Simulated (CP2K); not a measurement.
# CH5InO2 (SMILES [CH3][In]([OH])[OH]): PM3, part 2 of 2

CP2K 2026.2. The steps go on from the part before.

**3. The distorted shape**

gas.inp

```
&GLOBAL
 PROJECT gas
 RUN_TYPE ENERGY
 PRINT_LEVEL MEDIUM
&END GLOBAL

&FORCE_EVAL
 METHOD Quickstep
 &DFT
  &QS
   METHOD PM3
   EPS_DEFAULT 1.0E-10
   &SE
    &COULOMB
     CUTOFF [angstrom] 50
     RC_RANGE [angstrom] 0
    &END COULOMB
    &EXCHANGE
     CUTOFF [angstrom] 50
     RC_RANGE [angstrom] 0
    &END EXCHANGE
   &END SE
  &END QS
  &POISSON
   PERIODIC NONE
   POISSON_SOLVER ANALYTIC
  &END POISSON
  &SCF
   SCF_GUESS ATOMIC
   EPS_SCF 1.0E-07
   MAX_SCF 50
   &OT
    MINIMIZER DIIS
    PRECONDITIONER FULL_ALL
   &END OT
   &OUTER_SCF
    EPS_SCF 1.0E-07
    MAX_SCF 5
   &END OUTER_SCF
  &END SCF
  &PRINT
   &MOMENTS
    PERIODIC F
    REFERENCE COM
    MAX_MOMENT 1
   &END MOMENTS
   &MO_CUBES
    NLUMO 1
    NHOMO -1
    WRITE_CUBE F
   &END MO_CUBES
   &HIRSHFELD OFF
   &END HIRSHFELD
  &END PRINT
 &END DFT
 &SUBSYS
  &CELL
   ABC 13 15 14.3
   PERIODIC NONE
  &END CELL
  &COORD
   UNIT bohr
   C     -0.6152022     0.2028640    -2.9725241
   In    -0.2193046    -2.1711989     0.2475692
   O      2.2711655    -4.9489074     0.5557836
   O     -2.1496598    -2.1273573     3.4805127
   H     -2.5801395     0.2198715    -3.5897086
   H      0.4008109     3.6590767    -2.0932496
   H      0.5830731    -0.4987913    -4.4911080
   H      2.1288691    -5.7754736     2.1662082
   H     -3.4318390    -0.8487686     3.5702747
  &END COORD
  &TOPOLOGY
   &CENTER_COORDINATES
   &END CENTER_COORDINATES
  &END TOPOLOGY
 &END SUBSYS
&END FORCE_EVAL
```

Command:

```console
$ OMP_NUM_THREADS=1 cp2k.psmp -i gas.inp -o gas.out
```

The program printed:

```text
CP2K| version string:                                       CP2K version 2026.2
 CP2K| Input file name                                                   gas.inp

 GLOBAL| Basis set file name                                           BASIS_SET
 GLOBAL| Potential file name                                           POTENTIAL
 GLOBAL| Coordinate file name                                      __STD_INPUT__
 GLOBAL| Method name                                                        CP2K
 GLOBAL| Project name                                                        gas
 GLOBAL| Run type                                                         ENERGY
 GLOBAL| FFT library                                                       FFTW3
 GLOBAL| Diagonalization library                                       ScaLAPACK
 GLOBAL| Global print level                                               MEDIUM
 GLOBAL| Total number of message passing processes                             1
 GLOBAL| Number of threads for this process                                    1
 GLOBAL| CPU model name                                                  UNKNOWN

 CELL| Volume [angstrom^3]:                                          2788.500000
 CELL| Vector a [angstrom]:      13.000     0.000     0.000   |a| =    13.000000
 CELL| Vector b [angstrom]:       0.000    15.000     0.000   |b| =    15.000000
 CELL| Vector c [angstrom]:       0.000     0.000    14.300   |c| =    14.300000
 CELL| Angle (b,c), alpha [degree]:                                    90.000000
 CELL| Angle (a,c), beta  [degree]:                                    90.000000
 CELL| Angle (a,b), gamma [degree]:                                    90.000000
 CELL| Numerically orthorhombic:                                             YES
 CELL| Periodicity                                                          NONE

 GENERATE|  Preliminary Number of Bonds generated:                             0
 GENERATE|  Achieved consistency in connectivity generation.

                                   2008 - 2015

 SEMIEMPIRICAL|                             Coulomb Integral cutoff/taper values
 SEMIEMPIRICAL| Cutoff [a.u.]                                             94.486
 SEMIEMPIRICAL| Taper  [a.u.]                                             94.486
 SEMIEMPIRICAL| Range  [a.u.]                                              0.000

 SEMIEMPIRICAL|                            Exchange Integral cutoff/taper values
 SEMIEMPIRICAL| Cutoff [a.u.]                                             94.486
 SEMIEMPIRICAL| Taper  [a.u.]                                             94.486
 SEMIEMPIRICAL| Range  [a.u.]                                              0.000

 ATOMIC KIND INFORMATION

  1. Atomic kind: C                                     Number of atoms:       1

     Orbital Basis Set                                             Carbon_STO-6G

       Number of orbital shell sets:                                           2
       Number of orbital shells:                                               2
       Number of primitive Cartesian functions:                               12
       Number of Cartesian basis functions:                                    4
       Number of spherical basis functions:                                    4
       Norm type:                                                              2

     AE Potential information for                                         Carbon
       Gaussian exponent of the core charge distribution:               3.373250
       Electronic configuration (s p d ...):                       2   2   0   0

  2. Atomic kind: In                                    Number of atoms:       1

     Orbital Basis Set                                             Indium_STO-6G

       Number of orbital shell sets:                                           2
       Number of orbital shells:                                               2
       Number of primitive Cartesian functions:                               12
       Number of Cartesian basis functions:                                    4
       Number of spherical basis functions:                                    4
       Norm type:                                                              2

     AE Potential information for                                         Indium
       Gaussian exponent of the core charge distribution:               0.964506
       Electronic configuration (s p d ...):                       2   1   0   0

  3. Atomic kind: O                                     Number of atoms:       2

     Orbital Basis Set                                             Oxygen_STO-6G

       Number of orbital shell sets:                                           2
       Number of orbital shells:                                               2
       Number of primitive Cartesian functions:                               12
       Number of Cartesian basis functions:                                    4
       Number of spherical basis functions:                                    4
       Norm type:                                                              2

     AE Potential information for                                         Oxygen
       Gaussian exponent of the core charge distribution:               3.753049
       Electronic configuration (s p d ...):                       2   4   0   0

  4. Atomic kind: H                                     Number of atoms:       5

     Orbital Basis Set                                           Hydrogen_STO-6G

       Number of orbital shell sets:                                           1
       Number of orbital shells:                                               1
       Number of primitive Cartesian functions:                                6
       Number of Cartesian basis functions:                                    1
       Number of spherical basis functions:                                    1
       Norm type:                                                              2

     AE Potential information for                                       Hydrogen
       Gaussian exponent of the core charge distribution:              12.500000
       Electronic configuration (s p d ...):                       1   0   0   0

 MOLECULE KIND INFORMATION

 All atoms are their own molecule, skipping detailed information

 TOTAL NUMBERS AND MAXIMUM NUMBERS

  Total number of            - Atomic kinds:                                   4
                             - Atoms:                                          9
                             - Shell sets:                                    13
                             - Shells:                                        13
                             - Primitive Cartesian functions:                 78
                             - Cartesian basis functions:                     21
                             - Spherical basis functions:                     21

  Maximum angular momentum of the orbital basis functions:                     1

 MODULE QUICKSTEP: ATOMIC COORDINATES IN ANGSTROM

   Atom Kind Element         X             Y             Z       Z(eff)     Mass
      1    1 C     6      6.481550      8.167326      5.820650   4.0000  12.0107
      2    2 In   49      6.691050      6.911026      7.524650   3.0000 114.8180
      3    3 O     8      8.008950      5.441125      7.687750   6.0000  15.9994
      4    3 O     8      5.669550      6.934226      9.235450   6.0000  15.9994
      5    4 H     1      5.441750      8.176325      5.494050   1.0000   1.0079
      6    4 H     1      7.019201      9.996274      6.285942   1.0000   1.0079
      7    4 H     1      7.115650      7.796026      5.017050   1.0000   1.0079
      8    4 H     1      7.933650      5.003726      8.539950   1.0000   1.0079
      9    4 H     1      4.991050      7.610826      9.282950   1.0000   1.0079

 SCF PARAMETERS         Density guess:                                    ATOMIC
                        --------------------------------------------------------
                        max_scf:                                              50
                        max_scf_history:                                       0
                        max_diis:                                              4
                        --------------------------------------------------------
                        eps_scf:                                        1.00E-07
                        eps_scf_history:                                0.00E+00
                        eps_diis:                                       0.00E+00
                        eps_eigval:                                     1.00E-05
                        --------------------------------------------------------
                        level_shift [a.u.]:                             0.000000
                        --------------------------------------------------------
                        Outer loop SCF in use
                        No variables optimised in outer loop
                        eps_scf                                         1.00E-07
                        max_scf                                                5
                        No outer loop optimization
                        step_size                                       5.00E-01

 PW_GRID| Information for grid number                                          1
 PW_GRID| Cutoff [a.u.]                                                      1.0
 PW_GRID| spherical cutoff:                                                   NO
 PW_GRID|   Bounds   1             -6       5                Points:          12
 PW_GRID|   Bounds   2             -7       7                Points:          15
 PW_GRID|   Bounds   3             -7       7                Points:          15
 PW_GRID| Volume element (a.u.^3)   6.970         Volume (a.u.^3)     18817.7310
 PW_GRID| Grid span                                                    FULLSPACE

 POISSON| Solver                                                        ANALYTIC
 POISSON| Periodicity                                                       NONE

 Extrapolation method: initial_guess

 Number of electrons:                                                         24
 Number of occupied orbitals:                                                 12
 Number of molecular orbitals:                                                12

 Number of orbital functions:                                                 21
 Number of independent orbital functions:                                     21

 SCF WAVEFUNCTION OPTIMIZATION

  ----------------------------------- OT ---------------------------------------
  Minimizer      : DIIS                : direct inversion
                                         in the iterative subspace
                                         using   7 DIIS vectors
                                         safer DIIS on
  Preconditioner : FULL_ALL            : diagonalization, state selective
  Precond_solver : DEFAULT
  stepsize       :    0.15000000                  energy_gap     :    0.08000000
  eps_taylor     :   0.10000E-15                  max_taylor     :             4
  ----------------------------------- OT ---------------------------------------

  Step     Update method      Time    Convergence         Total energy    Change
  ------------------------------------------------------------------------------
     1 OT DIIS     0.15E+00    0.0     0.37958717       -26.6212125924 -2.66E+01
     2 OT DIIS     0.15E+00    0.0     0.33645749       -28.4333918451 -1.81E+00
     3 OT DIIS     0.15E+00    0.0     0.17078662       -29.6869157575 -1.25E+00
     4 OT DIIS     0.15E+00    0.0     0.12664148       -30.0176519084 -3.31E-01
     5 OT DIIS     0.15E+00    0.0     0.09481390       -30.2010533809 -1.83E-01
     6 OT DIIS     0.15E+00    0.0     0.05812739       -30.3627225618 -1.62E-01
[... 42 lines of this table left out ...]
    49 OT DIIS     0.15E+00    0.0     0.00001626       -30.5886027394 -1.15E-08
    50 OT DIIS     0.15E+00    0.0     0.00001417       -30.5886027464 -7.03E-09

  Leaving inner SCF loop after reaching    50 steps.

  Core-core repulsion energy [eV]:                           1163.63030111972466
  Core Hamiltonian energy [eV]:                             -1332.98841319457779
  Two-electron integral energy [eV]:                        -1326.00019778846445
  Electronic energy [eV]:                                   -1995.98851208881024

  Total energy [eV]:                                         -832.35821096908546

  Atomic reference energy [eV]:                               833.64381789284403
  Heat of formation [kcal/mol]:                                29.64680230726489

  outer SCF iter =    1 RMS gradient =   0.14E-04 energy =        -30.5886027464

  ----------------------------------- OT ---------------------------------------
  Minimizer      : DIIS                : direct inversion
                                         in the iterative subspace
                                         using   7 DIIS vectors
                                         safer DIIS on
  Preconditioner : FULL_ALL            : diagonalization, state selective
  Precond_solver : DEFAULT
  stepsize       :    0.15000000                  energy_gap     :    0.08000000
  eps_taylor     :   0.10000E-15                  max_taylor     :             4
  ----------------------------------- OT ---------------------------------------

  Step     Update method      Time    Convergence         Total energy    Change
  ------------------------------------------------------------------------------
     1 OT DIIS     0.15E+00    0.0     0.00002373       -30.5886027538 -7.38E-09
     2 OT DIIS     0.15E+00    0.0     0.00001542       -30.5886027713 -1.75E-08
     3 OT DIIS     0.15E+00    0.0     0.00000478       -30.5886027847 -1.34E-08
     4 OT DIIS     0.15E+00    0.0     0.00000147       -30.5886027864 -1.63E-09
     5 OT DIIS     0.15E+00    0.0     0.00000063       -30.5886027865 -1.60E-10
     6 OT DIIS     0.15E+00    0.0     0.00000020       -30.5886027866 -3.48E-11
     7 OT DIIS     0.15E+00    0.0     0.00000006       -30.5886027866 -2.92E-12

  *** SCF run converged in     7 steps ***

  Core-core repulsion energy [eV]:                           1163.63030111972466
  Core Hamiltonian energy [eV]:                             -1332.99514467339509
  Two-electron integral energy [eV]:                        -1325.98673701421239
  Electronic energy [eV]:                                   -1995.98851318050151

  Total energy [eV]:                                         -832.35821206077674

  Atomic reference energy [eV]:                               833.64381789284403
  Heat of formation [kcal/mol]:                                29.64677713226288

  outer SCF iter =    2 RMS gradient =   0.60E-07 energy =        -30.5886027866
  outer SCF loop converged in   2 iterations or   57 steps

 POPULATION ANALYSIS

  # Atom   Element   Kind        Atomic population                    Net charge
       1      C         1                 4.027273                     -0.027273
       2      In        2                 2.760564                      0.239436
       3      O         3                 6.379513                     -0.379513
       4      O         3                 6.407895                     -0.407895
       5      H         4                 0.937248                      0.062752
       6      H         4                 0.958976                      0.041024
       7      H         4                 0.932848                      0.067152
       8      H         4                 0.792823                      0.207177
       9      H         4                 0.802861                      0.197139
 # Total charge                          24.000000                      0.000000

 SE_DIPOLE| Dipole type                                             non-periodic
 SE_DIPOLE| Moment [a.u.]           0.51359105      -0.83185059       0.50605200
 SE_DIPOLE| Moment [Debye]          1.30541812      -2.11435311       1.28625576
 SE_DIPOLE| Derivative [a.u.]       0.00000000       0.00000000       0.00000000

 *** WARNING in qs_scf_post_se.F:140 :: Printing of MO cube files not ***
 *** implemented for Semi-Empirical method.                           ***

 ENERGY| Total FORCE_EVAL ( QS ) energy [hartree]            -30.588602786558717

 MEMORY| Estimated peak process memory [MiB]                                 139

 -------------------------------------------------------------------------------
 ----                             MULTIGRID INFO                            ----
 -------------------------------------------------------------------------------
 total grid count     :          1806              cutoff [a.u.]            1.00

 -------------------------------------------------------------------------------
 -                                                                             -
 -                                T I M I N G                                  -
 -                                                                             -
 -------------------------------------------------------------------------------
 SUBROUTINE                       CALLS  ASD         SELF TIME        TOTAL TIME
                                MAXIMUM       AVERAGE  MAXIMUM  AVERAGE  MAXIMUM
 CP2K                                 1  1.0    0.003    0.003    0.484    0.484
 qs_energies                          1  2.0    0.000    0.000    0.477    0.477
 scf_env_do_scf                       1  3.0    0.000    0.000    0.474    0.474
 scf_env_do_scf_inner_loop           57  4.0    0.004    0.004    0.463    0.463
 qs_scf_new_mos                      57  5.0    0.000    0.000    0.418    0.418
 qs_scf_loop_do_ot                   57  6.0    0.000    0.000    0.417    0.417
 ot_scf_mini                         57  7.0    0.001    0.001    0.397    0.397
 dbcsr_multiply_generic            1213 10.3    0.022    0.022    0.358    0.358
 ot_mini                             57  8.0    0.000    0.000    0.271    0.271
 qs_ot_get_derivative                57  9.0    0.000    0.000    0.208    0.208
 qs_ot_get_derivative_diag           49 10.0    0.001    0.001    0.147    0.147
 make_m2s                          2426 11.3    0.010    0.010    0.143    0.143
 multiply_cannon                   1213 11.3    0.062    0.062    0.104    0.104
 qs_ot_get_p                         59  7.9    0.000    0.000    0.092    0.092
 make_images                       2426 12.3    0.028    0.028    0.077    0.077
 -------------------------------------------------------------------------------

 -------------------------------------------------------------------------------
```

It took 0.74 s on 1 thread of Arm Neoverse V1, shared host.

**4. Outcome**

The summary covers parts 1 to 2.

At PM3:

| quantity | value |
| --- | --- |
| first shape: total energy | -30.73853 Eh |
| first shape: dipole moment | 2.60 D |
| first shape: heat of formation | -64.4 kcal/mol |
| distorted shape: total energy | -30.58860 Eh |
| distorted shape: dipole moment | 2.80 D |
| distorted shape: heat of formation | 29.6 kcal/mol |
| energy change with the C1–H6 bond stretched from 1.090 to 1.962 Å | 4.080 eV |

With the C1–H6 bond stretched from 1.090 to 1.962 Å the energy rises by 4.08 eV (394 kJ/mol). The first shape isn't relaxed at this level, so the change isn't measured from a minimum. A restricted reference can't describe the breaking bond well at this length.
